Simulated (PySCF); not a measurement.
# InCl (SMILES [Cl][In]): BCCD(T)/STO-3G

What is the energy change on altering one bond length of InCl at BCCD(T)/STO-3G? Input form: a Python script.

The results are computed with PySCF 2.14.0.

8 further runs of the same task are left out: 8 set aside as unsound or not needed.

## (1) The structure to begin with

The species is InCl (2 atoms), meant as a singlet with charge 0. SMILES: `[Cl][In]`. The shape comes from GFN2-xTB, which is rough for such elements, and wasn't checked as a minimum.

Bond lengths: Cl1–In2 2.386 Å.

## (2) The energy at BCCD(T)/STO-3G

input.py reads:

```python
from pyscf import gto, scf, cc
from pyscf.cc.bccd import bccd_kernel_

mol = gto.M(
    atom='Cl 0.000000 0.000000 0.000000; In 0.000000 0.000000 2.385660',
    basis='sto-3g',
    max_memory=1860,
    spin=0,
    verbose=3,
)

myscf = scf.RHF(mol)
myscf.conv_tol = 1e-10
myscf.kernel()
if not myscf.converged:
    myscf = myscf.newton().run(myscf.mo_coeff, myscf.mo_occ)

mycc = cc.CCSD(myscf, frozen=23).run()
mycc = bccd_kernel_(mycc, diis=True)
e_t = mycc.ccsd_t()
energy = mycc.e_tot + e_t
print('E = %.10f Eh' % energy)
```

Run with:

```sh
$ OMP_NUM_THREADS=1 python input.py
```

Standard output:

```text
converged SCF energy = -6137.5201818051
E(CCSD) = -6137.558022536726  E_corr = -0.03784073162682618
BCCD loop starts.

******** <class 'pyscf.cc.ccsd.CCSD'> ********
CC2 = 0
CCSD nocc = 10, nmo = 13
frozen orbitals 23
max_cycle = 50
direct = 0
conv_tol = 1e-07
conv_tol_normt = 1e-05
diis_space = 6
diis_start_cycle = 0
diis_start_energy_diff = 1e+09
Init E_corr(CCSD) = -0.0376928089612004
cycle = 1  E_corr(CCSD) = -0.0396527018324836  dE = -0.00195989287  norm(t1,t2) = 0.0282024
cycle = 2  E_corr(CCSD) = -0.0390241292718134  dE = 0.000628572561  norm(t1,t2) = 0.00712871
cycle = 3  E_corr(CCSD) = -0.0390428676947643  dE = -1.8738423e-05  norm(t1,t2) = 0.00378529
cycle = 4  E_corr(CCSD) = -0.0389183376460645  dE = 0.000124530049  norm(t1,t2) = 0.00145929
cycle = 5  E_corr(CCSD) = -0.0389209910185433  dE = -2.65337248e-06  norm(t1,t2) = 0.000261813
cycle = 6  E_corr(CCSD) = -0.0389265332302618  dE = -5.54221172e-06  norm(t1,t2) = 7.35713e-05
cycle = 7  E_corr(CCSD) = -0.0389283271511361  dE = -1.79392087e-06  norm(t1,t2) = 1.69827e-05
cycle = 8  E_corr(CCSD) = -0.0389284411942861  dE = -1.1404315e-07  norm(t1,t2) = 4.33811e-06
cycle = 9  E_corr(CCSD) = -0.0389284122865369  dE = 2.89077492e-08  norm(t1,t2) = 1.37745e-06
CCSD converged
E(CCSD) = -6137.557911480478  E_corr = -0.03892841228653685
BCC iter:    0  E:   -6137.557911480478  dE:    1.111e-04  |t1|:    3.980e-03

******** <class 'pyscf.cc.ccsd.CCSD'> ********
CC2 = 0
CCSD nocc = 10, nmo = 13
frozen orbitals 23
max_cycle = 50
direct = 0
conv_tol = 1e-07
conv_tol_normt = 1e-05
diis_space = 6
diis_start_cycle = 0
diis_start_energy_diff = 1e+09
Init E_corr(CCSD) = -0.0388532302765336
cycle = 1  E_corr(CCSD) = -0.0387439923817596  dE = 0.000109237895  norm(t1,t2) = 0.00283941
cycle = 2  E_corr(CCSD) = -0.0387853000846328  dE = -4.13077029e-05  norm(t1,t2) = 0.000720451
cycle = 3  E_corr(CCSD) = -0.0387830963495684  dE = 2.20373506e-06  norm(t1,t2) = 0.000380657
cycle = 4  E_corr(CCSD) = -0.0387907231091063  dE = -7.62675954e-06  norm(t1,t2) = 0.00014116
cycle = 5  E_corr(CCSD) = -0.0387897127672628  dE = 1.01034184e-06  norm(t1,t2) = 2.75187e-05
cycle = 6  E_corr(CCSD) = -0.0387894181766179  dE = 2.94590645e-07  norm(t1,t2) = 9.03088e-06
cycle = 7  E_corr(CCSD) = -0.0387893496390575  dE = 6.85375604e-08  norm(t1,t2) = 1.53008e-06
CCSD converged
E(CCSD) = -6137.557918472864  E_corr = -0.0387893496390575
BCC iter:    1  E:   -6137.557918472864  dE:   -6.992e-06  |t1|:    2.158e-04

******** <class 'pyscf.cc.ccsd.CCSD'> ********
CC2 = 0
CCSD nocc = 10, nmo = 13
frozen orbitals 23
max_cycle = 50
direct = 0
conv_tol = 1e-07
conv_tol_normt = 1e-05
diis_space = 6
diis_start_cycle = 0
diis_start_energy_diff = 1e+09
Init E_corr(CCSD) = -0.0387918690864018
cycle = 1  E_corr(CCSD) = -0.0387968247111855  dE = -4.95562478e-06  norm(t1,t2) = 0.000182581
cycle = 2  E_corr(CCSD) = -0.0387938080047789  dE = 3.01670641e-06  norm(t1,t2) = 4.14859e-05
cycle = 3  E_corr(CCSD) = -0.0387944456735574  dE = -6.37668779e-07  norm(t1,t2) = 2.39899e-05
cycle = 4  E_corr(CCSD) = -0.0387942862494039  dE = 1.59424154e-07  norm(t1,t2) = 9.9502e-06
cycle = 5  E_corr(CCSD) = -0.0387943459345553  dE = -5.96851514e-08  norm(t1,t2) = 1.57351e-06
CCSD converged
E(CCSD) = -6137.557917802198  E_corr = -0.03879434593455527
BCC iter:    2  E:   -6137.557917802198  dE:    6.707e-07  |t1|:    2.619e-05

******** <class 'pyscf.cc.ccsd.CCSD'> ********
CC2 = 0
CCSD nocc = 10, nmo = 13
frozen orbitals 23
max_cycle = 50
direct = 0
conv_tol = 1e-07
conv_tol_normt = 1e-05
diis_space = 6
diis_start_cycle = 0
diis_start_energy_diff = 1e+09
Init E_corr(CCSD) = -0.0387940825183485
cycle = 1  E_corr(CCSD) = -0.0387935533223467  dE = 5.29196002e-07  norm(t1,t2) = 1.98315e-05
cycle = 2  E_corr(CCSD) = -0.0387938977697371  dE = -3.4444739e-07  norm(t1,t2) = 3.97253e-06
cycle = 3  E_corr(CCSD) = -0.0387938295123575  dE = 6.82573796e-08  norm(t1,t2) = 2.13003e-06
CCSD converged
E(CCSD) = -6137.557917883742  E_corr = -0.03879382951235746
BCC iter:    3  E:   -6137.557917883742  dE:   -8.154e-08  |t1|:    6.161e-06
CCSD(T) correction = -0.000992148175345416
E = -6137.5589100319 Eh
```

Run time: 1.3 s. Hardware: 1 thread of Arm Neoverse V1, shared host; peak memory 0.1 GiB.

## (3) The distorted shape

start.xyz reads:

```xyz
2
ClIn
Cl     0.000000     0.000000    -0.477140
In     0.000000     0.000000     2.385660
```

job.py reads:

```python
from pyscf import gto, cc
from pyscf.cc.bccd import bccd_kernel_

system = gto.M(
    atom='start.xyz',
    max_memory=1860,
    spin=0,
    verbose=4,
    basis='sto-3g',
)

hf = system.RHF()
hf.conv_tol = 1e-10
hf.kernel()
if not hf.converged:
    hf = hf.newton().run(hf.mo_coeff, hf.mo_occ)

mycc = cc.CCSD(hf, frozen=23).run()
mycc = bccd_kernel_(mycc, diis=True)
e_t = mycc.ccsd_t()
e_tot = mycc.e_tot + e_t
print(f'total energy: {e_tot:.8f} hartree')
```

Run with:

```sh
$ OMP_NUM_THREADS=1 python job.py
```

Standard output:

```text
PySCF version 2.14.0

[INPUT] num. atoms = 2
[INPUT] num. electrons = 66
[INPUT] charge = 0
[INPUT] spin (= nelec alpha-beta = 2S) = 0
[INPUT] symmetry False subgroup None
[INPUT] Mole.unit = angstrom
[INPUT] Symbol           X                Y                Z      unit          X                Y                Z       unit  Magmom
[INPUT]  1 Cl     0.000000000000   0.000000000000  -0.477140000000 AA    0.000000000000   0.000000000000  -0.901663923075 Bohr   0.0
[INPUT]  2 In     0.000000000000   0.000000000000   2.385660000000 AA    0.000000000000   0.000000000000   4.508244026330 Bohr   0.0

nuclear repulsion = 153.976741894774
number of shells = 16
number of NR pGTOs = 108
number of NR cGTOs = 36
basis = sto-3g
ecp = {}

[... 37 lines left out ...]
converged SCF energy = -6137.47594173195
[... 12 lines left out ...]
Init t2, MP2 energy = -6137.50166152452  E_corr(MP2) -0.0257197925708387
[... 10 lines left out ...]
CCSD converged
[... 24 lines left out ...]
CCSD converged
[... 23 lines left out ...]
CCSD converged
[... 3 lines left out ...]
******** <class 'pyscf.cc.ccsd.CCSD'> ********
CC2 = 0
CCSD nocc = 10, nmo = 13
frozen orbitals 23
max_cycle = 50
direct = 0
conv_tol = 1e-07
conv_tol_normt = 1e-05
diis_space = 6
diis_start_cycle = 0
diis_start_energy_diff = 1e+09
Init E_corr(CCSD) = -0.0413099801700927
cycle = 1  E_corr(CCSD) = -0.0413166773725602  dE = -6.69720247e-06  norm(t1,t2) = 0.000227667
cycle = 2  E_corr(CCSD) = -0.0413119307549341  dE = 4.74661763e-06  norm(t1,t2) = 5.19602e-05
cycle = 3  E_corr(CCSD) = -0.0413129704427683  dE = -1.03968783e-06  norm(t1,t2) = 3.66554e-05
cycle = 4  E_corr(CCSD) = -0.0413131007240657  dE = -1.30281297e-07  norm(t1,t2) = 1.59751e-05
cycle = 5  E_corr(CCSD) = -0.0413131247792098  dE = -2.40551441e-08  norm(t1,t2) = 3.08891e-06
CCSD converged
E(CCSD) = -6137.515953357276  E_corr = -0.04131312477920977
BCC iter:    2  E:   -6137.515953357276  dE:    1.002e-06  |t1|:    1.586e-05

******** <class 'pyscf.cc.ccsd.CCSD'> ********
CC2 = 0
CCSD nocc = 10, nmo = 13
frozen orbitals 23
max_cycle = 50
direct = 0
conv_tol = 1e-07
conv_tol_normt = 1e-05
diis_space = 6
diis_start_cycle = 0
diis_start_energy_diff = 1e+09
Init E_corr(CCSD) = -0.0413132469127415
cycle = 1  E_corr(CCSD) = -0.0413134393074393  dE = -1.92394698e-07  norm(t1,t2) = 1.15958e-05
cycle = 2  E_corr(CCSD) = -0.0413133516934434  dE = 8.76139959e-08  norm(t1,t2) = 3.47006e-06
CCSD converged
E(CCSD) = -6137.515953342641  E_corr = -0.04131335169344337
BCC iter:    3  E:   -6137.515953342641  dE:    1.463e-08  |t1|:    2.436e-06
CCSD(T) correction = -0.000912868162575913
total energy: -6137.51686621 hartree
```

It took 1.4 s on 1 thread of Arm Neoverse V1, shared host; peak memory 0.12 GiB.

## (4) What came out

At BCCD(T)/STO-3G, 23 core orbitals frozen:

| quantity | value |
| --- | --- |
| first shape: total energy | -6137.55891 Eh |
| first shape: correlation energy (23 core orbitals frozen) | -38.7 mEh |
| first shape: (T) correction | -0.99 mEh |
| distorted shape: total energy | -6137.51687 Eh |
| distorted shape: correlation energy (23 core orbitals frozen) | -40.9 mEh |
| distorted shape: (T) correction | -0.91 mEh |
| energy change with the Cl1–In2 bond stretched from 2.386 to 2.863 Å | 1.144 eV |

With the Cl1–In2 bond stretched from 2.386 to 2.863 Å the energy rises by 1.14 eV (110 kJ/mol). The first shape isn't relaxed at this level, so the change isn't measured from a minimum. The minimal basis adds a large error of its own. The triples (first shape) make up 2.6 % of the correlation energy. Relativity is left out (first shape) although the molecule holds a heavy atom. The triples (distorted shape) make up 2.2 % of the correlation energy. Relativity is left out (distorted shape) although the molecule holds a heavy atom.
